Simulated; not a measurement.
# PdAu3: single points about a listed cell

A set of self-consistent runs on PdAu3 under distortions that keep the symmetry, other functionals, to map its energy surface near the listed cell.

Computed with an electronic-structure code (DFT PBEsol, scalar-relativistic, plane waves, PAW, unless a step's input says otherwise).

## 1. The starting structure

Symmetry: I4/mmm, No. 139, tetragonal system. Conventional cell: a = 4.105 Å, b = 4.105 Å, c = 8.005 Å, α = 90.00°, β = 90.00°, γ = 90.00°. Around Pd (site symmetry 4/mmm) lie 12 Au at 2.87 to 2.90 Å. Au (site symmetry -4m2) has 4 Pd at 2.87 Å and 8 Au at 2.87 to 2.90 Å as nearest neighbours. Around Au (site symmetry 4/mmm) lie 8 Au at 2.87 Å and 4 Pd at 2.90 Å.

Coordinates:

```cif
data_structure
_symmetry_space_group_name_H-M 'P 1'
_symmetry_Int_Tables_number 1
_cell_length_a 4.9444
_cell_length_b 4.9444
_cell_length_c 4.9444
_cell_angle_alpha 130.945
_cell_angle_beta 130.945
_cell_angle_gamma 71.901
_cell_volume 67.46
loop_
_atom_site_label
_atom_site_type_symbol
_atom_site_fract_x
_atom_site_fract_y
_atom_site_fract_z
_atom_site_occupancy
Pd1 Pd 0.00000 0.00000 0.00000 1
Au1 Au 0.75000 0.25000 0.50000 1
Au2 Au 0.25000 0.75000 0.50000 1
Au3 Au 0.50000 0.50000 0.00000 1
```

The structure comes from the Materials Project (structure only).

## 2. Another functional, on a distorted cell: LDA

What differs from the listed cell: strain xx, yy, zz, yz, xz, xy = -0.6, -0.6, -0.6, +0.0, +0.0, +0.0 %.

The input, input.yaml:

```yaml
crystal:
  lattice:
    - [-2.0402819548, 2.0402819548, 3.9786339012]
    - [2.0402819548, -2.0402819548, 3.9786339012]
    - [2.0402819548, 2.0402819548, -3.9786339012]
  atoms:
    - { symbol: Pd, position: [0.0, 0.0, 0.0] }
    - { symbol: Au, position: [0.75, 0.25, 0.5] }
    - { symbol: Au, position: [0.25, 0.75, 0.5] }
    - { symbol: Au, position: [0.5, 0.5, 0.0] }
basis:
  ecutwfc: 420
kpoints:
  mp_grid: { grid: [14, 14, 14] }
hamiltonian:
  xc: lda
scf:
  occupations: { method: gaussian, width: 0.1 }
output:
  forces: true
  stress: true
  eigenvalues: true
  populations: true
```

The run is started by

```sh
$ dft run input.yaml --threads 1 --pin off --max-ram 1331MiB --backend cpu --events-out ev --progress --plain --runs-dir out
```

## 3. A change within the space group

Changes to input.yaml since step 2:

```diff
@@ -2,5 +2,5 @@
   lattice:
-    - [-2.0402819548, 2.0402819548, 3.9786339012]
-    - [2.0402819548, -2.0402819548, 3.9786339012]
-    - [2.0402819548, 2.0402819548, -3.9786339012]
+    - [-2.0284795189, 2.0284795189, 4.1957776528]
+    - [2.0284795189, -2.0284795189, 4.1957776528]
+    - [2.0284795189, 2.0284795189, -4.1957776528]
   atoms:
@@ -15,3 +15,3 @@
 hamiltonian:
-  xc: lda
+  xc: pbesol
 scf:
@@ -23 +23,5 @@
   populations: true
+  write_density: true
+  write_potential: true
+  elf: true
+  volumetric_format: npy
```

## 4. A distortion that keeps the symmetry

Changes to input.yaml since step 3:

```diff
@@ -2,5 +2,5 @@
   lattice:
-    - [-2.0284795189, 2.0284795189, 4.1957776528]
-    - [2.0284795189, -2.0284795189, 4.1957776528]
-    - [2.0284795189, 2.0284795189, -4.1957776528]
+    - [-2.0602126769, 2.0602126769, 3.9574598838]
+    - [2.0602126769, -2.0602126769, 3.9574598838]
+    - [2.0602126769, 2.0602126769, -3.9574598838]
   atoms:
```

Before running it: what results should come out? Wanted: for each run, case; energy; pressure; largest force.

As calculated:

```
step                                          case  energy (meV/atom)  pressure (GPa)  largest force (eV/Å)  gap on the mesh (eV)
   2  another functional, on a distorted cell: LDA                n/a            -7.4                  0.00                  0.00
   3               a change within the space group               +0.0            -8.7                  0.00                  0.00
   4          a distortion that keeps the symmetry              -24.5            -4.7                  0.00                  0.00
```

Energies are counted from step 3, with the smearing taken to zero. Other atoms or functionals have another zero of energy (n/a). A gap of 0.00 means none on the mesh at this level.

The distorted cells of the listed formula and level show no gap on the mesh. The runs treat Au without spin-orbit coupling.

Wall times with 4 atoms in the input: LDA single point, 51 s; PBEsol single point (2 runs), 56 to 59 s each. They ran on one thread (processor not recorded). The times give a sense of scale, and aren't a controlled comparison. The program was a development build.
